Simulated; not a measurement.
# RbMn: a trial structure relaxed, part 3 of 4

Aim: relax RbMn from this start, hexagonal BN type (P6_3/mmc, No. 194), and see where it ends.

DFT PBE, scalar-relativistic, plane waves, PAW.

## Step 4: Coarse relaxation

Contents of input.yaml:

```yaml
crystal:
  lattice:
    - [6.5831471219, 0.0, 0.0]
    - [-3.2915735609, 5.7011726444, 0.0]
    - [0.0, 0.0, 7.4255533436]
  atoms:
    - { symbol: Rb, position: [0.3333333333, 0.6666666667, 0.25] }
    - { symbol: Rb, position: [0.6666666667, 0.3333333333, 0.75] }
    - { symbol: Mn, position: [0.3333333333, 0.6666666667, 0.75], spin: 5.07 }
    - { symbol: Mn, position: [0.6666666667, 0.3333333333, 0.25], spin: 5.07 }
basis:
  ecutwfc: 420
kpoints:
  mp_grid: { grid: [3, 3, 4] }
hamiltonian:
  xc: pbe
scf:
  occupations: { method: gaussian, width: 0.1 }
  lower_state_search: "off"
output:
  forces: true
  stress: true
  eigenvalues: true
  populations: true
magnetization:
  spin_polarized: true
relax:
  adjacent_minimum: "off"
  f_tol: 0.04
  max_steps: 70
  cell: { stress_tol: 0.4 }
```

Started as:

```sh
$ dft run input.yaml --threads 1 --pin off --max-ram 2560MiB --backend cpu --events-out ev --progress --plain --runs-dir out
```

Output:

```text
Warning: RAYON_NUM_THREADS=1 ignored (pool sized by the plan → 1); use --threads N
Engine: dft, x86_64-unknown-linux-gnu
Pseudopotentials: kind: paw
Pseudopotential: Rb, paw, valence charge 9, recommended cutoff 420 eV (normal), Rb.paw
Pseudopotential: Mn, paw, valence charge 15, recommended cutoff 420 eV (normal), Mn.paw
Functional definition: PBE
  parameter kappa = 0.804
  parameter beta = 0.06672455060314922
  exchange = pbe_x(kappa = kappa, mu = beta*pi^2/3)
  correlation = pbe_c(beta = beta)
Crystal: 4 atoms, lattice volume = 278.693 Å³
Basis set: ecut = 420 eV, 5461 PW (Γ), exchange–correlation on 90×90×100 points (8 copies of the dense FFT grid, shifted against one another)
Bands: 35, of which v1, the nominal top of the filled ones, is band 24 counted from 1 (23 counted from 0)
Symmetry: 24 space group operations
Space group: P63/mmc (ITA 194), of the structure as read, at distance tolerance 6.5e-5 Å
Magnetic group: BNS 194.263 (UNI 1493), of the structure as read, at distance tolerance 6.5e-5 Å
k-points: 9 of 36
Non-local potential: Rb, projectors of the file, l = 0: 3, l = 1: 2, l = 2: 2
Non-local potential: Mn, projectors of the file, l = 0: 3, l = 1: 2, l = 2: 3, l = 3: 1
PAW form: soft (Blöchl's): semilocal exchange-correlation on the pseudo side does not see the compensation charge
PAW one-centre angular grid: Rb, 110 points (default); XC on 64 Gauss nodes
PAW one-centre angular grid: Mn, 590 points (default); XC on 64 Gauss nodes
Initial density: superposition of atomic densities (chi_scale 0.1, normalization cell)
Starting moments: Σ|m| = 10.14 μB on 2 of 4 sites
Initial wavefunctions: pseudopotential atomic-orbital guess
Functional: x = pbe(κ = 0.804, μ = 0.2195149727645171), c = pbe(β = 0.06672455060314922)
SCF iter   1: F=—  HF=-14326.883437 eV  |F-HF|=—  |Δ(HF+E_count)|=         —  Δρ=5.75e-2 (↑7.51e-3 ↓5.75e-2)  dr2=1.13e1  dr2_m=2.18e0  M=8.000 μB ∫|m|=8.290 μB  β_m=0.30  ethr=3.10e-3  ⟨swp⟩=7.7  Hψ=2705  notcnv=0
preconditioner: auto → none  [metal: Δε(μ)=0.007 eV  Ē_g=8.219 eV  σ=0.100 eV  W_gap=0.04  n_scr=40 (ndim 8)  ℏωp=11.8 eV  f_vac=0.187  D(μ)=31.55/eV (n_scr^D=442)  sad-step TF]
SCF iter   2: F=—  HF=-14325.793030 eV  |F-HF|=—  |Δ(HF+E_count)|=    1.09e0  Δρ=1.85e-2 (↑1.85e-2 ↓5.90e-3)  dr2=4.34e-1  dr2_m=3.11e-1  M=9.775 μB ∫|m|=9.775 μB  β_m=1.00  ethr=3.10e-3  ⟨swp⟩=3.0  Hψ=1444  notcnv=0  defer=25
SCF iter   3: F=—  HF=-14326.150030 eV  |F-HF|=—  |Δ(HF+E_count)|=   3.57e-1  Δρ=3.79e-3 (↑3.79e-3 ↓2.06e-3)  dr2=6.14e-2  dr2_m=5.56e-3  M=9.664 μB ∫|m|=9.664 μB  β_m=0.30  ethr=9.03e-4  ⟨swp⟩=2.6  Hψ=1195  notcnv=0  defer=23
SCF iter   4: F=—  HF=-14326.127658 eV  |F-HF|=—  |Δ(HF+E_count)|=   2.24e-2  Δρ=3.21e-3 (↑1.08e-3 ↓3.21e-3)  dr2=3.89e-2  dr2_m=4.03e-3  M=9.569 μB ∫|m|=9.571 μB  β_m=0.30  ethr=1.28e-4  ⟨swp⟩=2.1  Hψ=1191  notcnv=0  defer=23
Mixer restart at iter 4: flushing history
spin-set hold released at iteration 4 (site moments contracting): the magnetisation degrees of freedom join the quasi-Newton model from the next iteration; the mixer history was flushed
SCF iter   5: F=—  HF=-14326.131609 eV  |F-HF|=—  |Δ(HF+E_count)|=   3.95e-3  Δρ=4.11e-3 (↑1.76e-3 ↓4.11e-3)  dr2=1.25e-1  dr2_m=4.31e-3  M=9.785 μB ∫|m|=9.790 μB  β_m=0.35  ethr=8.11e-5  ⟨swp⟩=2.0  Hψ=1028  notcnv=0  defer=23
SCF iter   6: F=—  HF=-14326.185414 eV  |F-HF|=—  |Δ(HF+E_count)|=   5.38e-2  Δρ=1.48e-2 (↑2.89e-3 ↓1.48e-2)  dr2=9.72e-1  dr2_m=1.04e-1  M=8.947 μB ∫|m|=9.069 μB  β_m=0.09  ethr=8.11e-5  ⟨swp⟩=2.4  Hψ=1303  notcnv=0  defer=23  recentre
SCF iter   7: F=—  HF=-14326.120975 eV  |F-HF|=—  |Δ(HF+E_count)|=   6.44e-2  Δρ=9.29e-4 (↑8.21e-4 ↓9.29e-4)  dr2=4.50e-3  dr2_m=9.81e-4  M=9.626 μB ∫|m|=9.636 μB  β_m=0.23  ethr=8.11e-5  ⟨swp⟩=2.1  Hψ=1208  notcnv=0  defer=23
SCF iter   8: F=—  HF=-14326.127510 eV  |F-HF|=—  |Δ(HF+E_count)|=   6.53e-3  Δρ=3.09e-3 (↑2.26e-4 ↓3.09e-3)  dr2=2.87e-2  dr2_m=6.56e-3  M=9.486 μB ∫|m|=9.504 μB  β_m=0.32  ethr=9.37e-6  ⟨swp⟩=2.0  Hψ=1209  notcnv=0  defer=23
SCF iter   9: F=—  HF=-14326.127674 eV  |F-HF|=—  |Δ(HF+E_count)|=   1.65e-4  Δρ=1.57e-3 (↑1.68e-4 ↓1.57e-3)  dr2=7.15e-3  dr2_m=1.66e-3  M=9.531 μB ∫|m|=9.545 μB  β_m=0.41  ethr=9.37e-6  ⟨swp⟩=2.0  Hψ=756  notcnv=0  defer=23
SCF iter  10: F=—  HF=-14326.127741 eV  |F-HF|=—  |Δ(HF+E_count)|=   6.68e-5  Δρ=5.13e-4 (↑1.20e-4 ↓5.13e-4)  dr2=6.51e-4  dr2_m=2.15e-4  M=9.556 μB ∫|m|=9.569 μB  β_m=0.66  ethr=9.37e-6  ⟨swp⟩=2.0  Hψ=723  notcnv=0  defer=23
SCF iter  11: F=—  HF=-14326.127789 eV  |F-HF|=—  |Δ(HF+E_count)|=   4.77e-5  Δρ=2.79e-4 (↑5.79e-5 ↓2.79e-4)  dr2=2.47e-4  dr2_m=5.75e-5  M=9.557 μB ∫|m|=9.570 μB  β_m=0.83  ethr=1.36e-6  ⟨swp⟩=2.0  Hψ=672  notcnv=0  defer=23
SCF iter  12: F=—  HF=-14326.127797 eV  |F-HF|=—  |Δ(HF+E_count)|=   8.54e-6  Δρ=8.23e-5 (↑2.64e-5 ↓8.23e-5)  dr2=2.15e-5  dr2_m=5.53e-6  M=9.558 μB ∫|m|=9.572 μB  β_m=0.92  ethr=5.14e-7  ⟨swp⟩=2.1  Hψ=714  notcnv=0  defer=23
SCF iter  13: F=—  HF=-14326.127600 eV  |F-HF|=—  |Δ(HF+E_count)|=   1.98e-4  Δρ=3.15e-5 (↑1.21e-5 ↓3.15e-5)  dr2=4.42e-6  dr2_m=6.36e-7  M=9.555 μB ∫|m|=9.570 μB  β_m=0.96  ethr=4.47e-8  ⟨swp⟩=2.0  Hψ=680  notcnv=0  defer=23
iter 14 did not close the SCF: its close was put off until two iterations running show no level that it waits for move by more than its bar (scf_convergence_deferred on its scf_iter line)
SCF iter  14: F=-14326.127602 eV  HF=-14326.127602 eV  |F-HF|=2.31e-7  |Δ(HF+E_count)|=   2.69e-6  Δρ=3.95e-6 (↑2.96e-6 ↓3.95e-6)  dr2=4.24e-8  dr2_m=2.58e-8  M=9.553 μB ∫|m|=9.570 μB  β_m=0.98  ethr=2.08e-10  ⟨swp⟩=10.2  Hψ=3070  notcnv=0
SCF iter  15: F=—  HF=-14326.127603 eV  |F-HF|=—  |Δ(HF+E_count)|=   4.61e-7  Δρ=5.69e-6 (↑2.84e-6 ↓5.69e-6)  dr2=1.88e-7  dr2_m=1.29e-8  M=9.552 μB ∫|m|=9.569 μB  β_m=0.90  ethr=8.84e-11  ⟨swp⟩=2.7  Hψ=1027  notcnv=0  recentre
SCF iter  16: F=-14326.127603 eV  HF=-14326.127603 eV  |F-HF|=2.61e-9  |Δ(HF+E_count)|=   5.89e-8  Δρ=9.16e-7 (↑3.02e-7 ↓9.16e-7)  dr2=3.63e-9  dr2_m=3.97e-10  M=9.552 μB ∫|m|=9.569 μB  ethr=8.84e-11  ⟨swp⟩=3.2  Hψ=2269  notcnv=0
SCF 1 converged in 16 iterations: F = -14326.127603 eV  dr2 = 3.63e-9
relax step   1: F+E_penalty+E_count = -14326.12760278 eV  Δ(F+E_penalty+E_count) = +0.000e0 eV  max|allowed force component| = 4.525e-17 eV/Å  Δτ_max = 0.0000 Å  P = +0.042 GPa  Ω = 278.693 Å³  (16 SCF iters, dr2 threshold 1.00e-7 eV, accepted)
Initial density: handed on by an earlier stage of this run
Starting moments: Σ|m| = 10.14 μB on 2 of 4 sites; this step starts from the density that it was given
Initial wavefunctions: pseudopotential atomic-orbital guess (no wavefunctions were taken with the density)
iter 1 solved again at ethr=1.58e-6 eV; its pass at ethr=3.10e-3 eV (dr2=7.59e-4 eV) is discarded
SCF iter   1: F=—  HF=-14326.127790 eV  |F-HF|=—  |Δ(HF+E_count)|=         —  Δρ=8.23e-7 (↑7.26e-7 ↓8.23e-7)  dr2=1.88e-9  dr2_m=3.05e-10  M=9.552 μB ∫|m|=9.569 μB  β_m=0.30  ethr=1.58e-6  ⟨swp⟩=3.1  Hψ=4432  notcnv=0
eigensolver tolerance schedule: the retry pair's looser diagonalisation over-reported the residual by 404169.00 of it (diagonalisation noise at an unbounded share of the residual, at the tolerance the schedule requests for it); recorded, not acted on — ethr = c·dr2/N_el stays at c = 1.0e-1
preconditioner: auto → none  [metal: Δε(μ)=0.030 eV  Ē_g=8.071 eV  σ=0.100 eV  W_gap=0.17  n_scr=40 (ndim 8)  ℏωp=11.8 eV  f_vac=0.238  D(μ)=14.07/eV (n_scr^D=120)]
SCF iter   2: F=—  HF=-14326.127603 eV  |F-HF|=—  |Δ(HF+E_count)|=   1.87e-4  Δρ=1.60e-6 (↑6.12e-7 ↓1.60e-6)  dr2=1.53e-8  dr2_m=8.37e-10  M=9.552 μB ∫|m|=9.569 μB  β_m=0.30  ethr=3.91e-12  ⟨swp⟩=10.7  Hψ=3576  notcnv=0
SCF iter   3: F=-14326.127603 eV  HF=-14326.127603 eV  |F-HF|=4.13e-10  |Δ(HF+E_count)|=   1.31e-9  Δρ=5.68e-7 (↑2.40e-7 ↓5.68e-7)  dr2=3.53e-10  dr2_m=2.43e-10  M=9.552 μB ∫|m|=9.569 μB  ethr=3.91e-12  ⟨swp⟩=2.2  Hψ=1803  notcnv=0
SCF 2 converged in 3 iterations: F = -14326.127603 eV  dr2 = 3.53e-10
relax step   2: F+E_penalty+E_count = -14326.12760279 eV  Δ(F+E_penalty+E_count) = -3.249e-9 eV  max|allowed force component| = 3.628e-17 eV/Å  Δτ_max = 0.0000 Å  P = +0.042 GPa  Ω = 278.693 Å³  stress off target by 8.18e-2 GPa  SCF on the basis re-selected at this cell (its energy is not comparable with the rows above)  (3 SCF iters)
basis re-selected at this cell: Δ(F+E_penalty+E_count) = -3.249e-9 eV, ΔP = +0.000 GPa vs the last step (what re-selecting the basis moved, of the pressure what is left beyond the Pulay correction that the steps carried, after the strain that the cell walked since its last selection, with what the two solves' SCF thresholds leave and, on support functions, any second-order correction that the steps lacked; it is no measure of the basis error at this ecutwfc). This SCF's stress stands 8.18e-2 GPa from its target on what of the cell is left free (relax.cell.stress_tol is 4.00e-1 GPa) and its largest allowed force component is 3.63e-17 eV/Å (relax.f_tol is 4.00e-2 eV/Å): within both
SCF converged after 3 iterations
Magnetization: 9.5517 μB (28.7758 up, 19.2242 down)
Absolute magnetization: 9.5688 μB (∫|ρ↑−ρ↓|, with the PAW one-centre terms)
Spin contamination: 0.1481 ħ² per cell (⟨S²⟩ above its minimum at these occupations)
Per-site moments (μB) at R_I (Å): [(0.007743332833356392, 1.5315203771174994), (0.0077433328333567164, 1.5315203771174994), (4.621145966174179, 1.5315203771174994), (4.621145966174179, 1.5315203771174994)]
Free energy (F): -14326.127603 eV
Harris-Foulkes:  -14326.127603 eV  (|F-HF|=4.13e-10)
Internal energy: -14326.057228 eV  (E = F + TS)
E sigma→0 (E₀):  -14326.092415 eV
Entropy (-TS):   -0.070375 eV (-17.594 meV/atom)
Fermi energy:    2.088240 eV
--- Per-component energies (eV) ---
  E_band       = -1112.727843
  E_kinetic    = 974.079182
  E_local      = -8336.194507  (includes V_loc(G=0)·N_el)
  E_nonlocal   = 856.193677
  E_hartree    = 3317.038743
  E_xc         = -475.047562
  E_vxc        = -546.566044  (∫ρ·V_xc dr)
  E_paw        = -7850.754539  (= ΣΔE_a)
  E_vpaw       = -694.317778  (= ΣTr[D̂ρ^β])
  E_aug_tail   = -0.000021  (compensation charges beyond the density's cutoff)
  E_ewald      = -2811.372201
  E_smearing   = -0.070375  (= −TS)
  E_closure    = -0.000000  (closes the sum)
  Σ components = -14326.127603   (vs F -14326.127603, Δ=0.00e0)
--- Forces (eV/Å), atoms counted from 1 ---
  atom   1  Rb    -0.00000000     0.00000000     0.00000000
  atom   2  Rb     0.00000000    -0.00000000     0.00000000
  atom   3  Mn     0.00000000    -0.00000000     0.00000000
  atom   4  Mn    -0.00000000     0.00000000     0.00000000
  max |Σ_I F_I| component: 2.89e-18 eV/Å
--- Stress (GPa, compression-positive) ---
        0.022136       0.000000       0.000000
        0.000000       0.022136       0.000000
        0.000000       0.000000       0.081793
  P = ⅓ Tr σ = 0.0420 GPa (0.420 kbar)
--- Band table (eV; the first three rows and the last of 18) ---
  k-point 0 ↑: bands = ["-80.2334", "-80.2334", "-49.0640", "-49.0640", "-49.0640", "-49.0640", "-48.8435", "-48.8435", "-26.2841", "-26.2821", "-10.4088", "-10.4088", "-10.4000", "-10.3889", "-10.3889", "-10.3537", "-1.4825", "-1.4825", "-1.4802", "-1.4802", "-1.4313", "-1.4297", "-1.3434", "-1.2950", "-1.2950", "-1.2355", "-1.2355", "-0.0868", "2.5274", "3.1544", "3.1544", "3.5189", "3.5189", "4.9228", "5.1872"]
  k-point 1 ↑: bands = ["-80.2334", "-80.2334", "-49.0640", "-49.0640", "-49.0640", "-49.0640", "-48.8435", "-48.8435", "-26.2838", "-26.2824", "-10.4059", "-10.4059", "-10.3956", "-10.3919", "-10.3919", "-10.3629", "-1.4827", "-1.4827", "-1.4810", "-1.4810", "-1.4159", "-1.4030", "-1.2830", "-1.2830", "-1.2409", "-1.2409", "-1.1725", "-0.2387", "2.5082", "3.1575", "3.1575", "3.3980", "3.3980", "4.1143", "5.1484"]
  k-point 2 ↑: bands = ["-80.2334", "-80.2334", "-49.0640", "-49.0640", "-49.0640", "-49.0640", "-48.8435", "-48.8435", "-26.2831", "-26.2831", "-10.3989", "-10.3989", "-10.3989", "-10.3989", "-10.3817", "-10.3817", "-1.4823", "-1.4823", "-1.4823", "-1.4823", "-1.3978", "-1.3978", "-1.2587", "-1.2587", "-1.2587", "-1.2587", "-0.6968", "-0.6968", "2.9817", "2.9817", "3.2247", "3.2247", "3.2247", "3.2247", "5.5944"]
  k-point 8 ↓: bands = ["-75.6838", "-75.6838", "-44.5427", "-44.5427", "-44.5427", "-44.5427", "-44.4827", "-44.4827", "-26.2800", "-26.2800", "-10.4158", "-10.4158", "-10.4002", "-10.4002", "-10.3676", "-10.3676", "0.7410", "0.7410", "1.9524", "1.9524", "2.1076", "2.1076", "2.3443", "2.3443", "2.3452", "2.3452", "2.5762", "2.5762", "2.6284", "2.6284", "3.2270", "3.2270", "4.6689", "4.6689", "5.9171"]
--- Relaxed structure (1 steps of the walk, 1 accepted, 1 SCFs on fresh bases) ---
  F+E_penalty+E_count = -14326.12760279 eV   max|allowed force component| = 3.628e-17 eV/Å   (the final SCF, on the basis selected at the relaxed cell)
  cell:  # Å, volume = 278.6933 Å³
    - [6.58314712189087, -2.8867650821210543e-11, 0.0]
    - [-3.291573560920435, 5.70117264442234, 0.0]
    - [0.0, 0.0, 7.4255533436]
  atoms:
    - { symbol: Rb, position: [0.3333333333333333, 0.6666666666666666, 0.25] }
    - { symbol: Rb, position: [0.6666666666666667, 0.33333333333333337, 0.7499999999999999] }
    - { symbol: Mn, position: [0.3333333333333333, 0.6666666666666666, 0.7499999999999999] }
    - { symbol: Mn, position: [0.6666666666666667, 0.33333333333333337, 0.25] }
--- Löwdin populations: 4 sites ---
  site symbol       q [e]    m [muB]
     0     Rb      8.8436     0.0929
     1     Rb      8.8436     0.0929
     2     Mn     14.9717     4.6834
     3     Mn     14.9717     4.6834
  spilling = 0.007694 (of n_electrons = 48.000000)
```

Run time: 48 s. Hardware: 1 thread of Intel Xeon Platinum 8259CL at 2.50GHz (Skylake/Cascade Lake), shared host; peak memory 0.63 GiB.

The steps of the relaxation:

```csv
step,E - E(step 1) (eV/cell),largest force component (eV/Å),pressure (GPa),volume (Å³)
1,0.0000,0.0000,0.04,278.69
2,0.0000,0.0000,0.04,278.69
```

Step 1 is the start. Step 2 repeats the geometry before it on a plane-wave basis chosen anew for that cell, so its energy need not be comparable with the rows above.

|  | before | after | change |
| --- | --- | --- | --- |
| a (Å) | 6.583 | 6.583 | 0.0 % |
| b (Å) | 6.583 | 6.583 | 0.0 % |
| c (Å) | 7.426 | 7.426 | 0.0 % |
| volume (Å³/atom) | 69.67 | 69.67 | 0.0 % |
| shortest distance (Å) | 3.713 | 3.713 | 0.0 % |
| space group (0.01 Å) | P6_3/mmc | P6_3/mmc | same |

Forces and stress were held to the start's 24 operations: a distortion of lower symmetry was not tested.

Site by site:

```
atom  moment in the atom's sphere (μB)  Löwdin electrons
 Rb1                              0.01              8.84
 Rb2                              0.01              8.84
 Mn3                              4.62             14.97
 Mn4                              4.62             14.97
```

The Löwdin counts miss 0.37 of the 48 electrons, which the atomic orbitals do not span, so they are no charges.

(Part 3 of 4 ends here.)
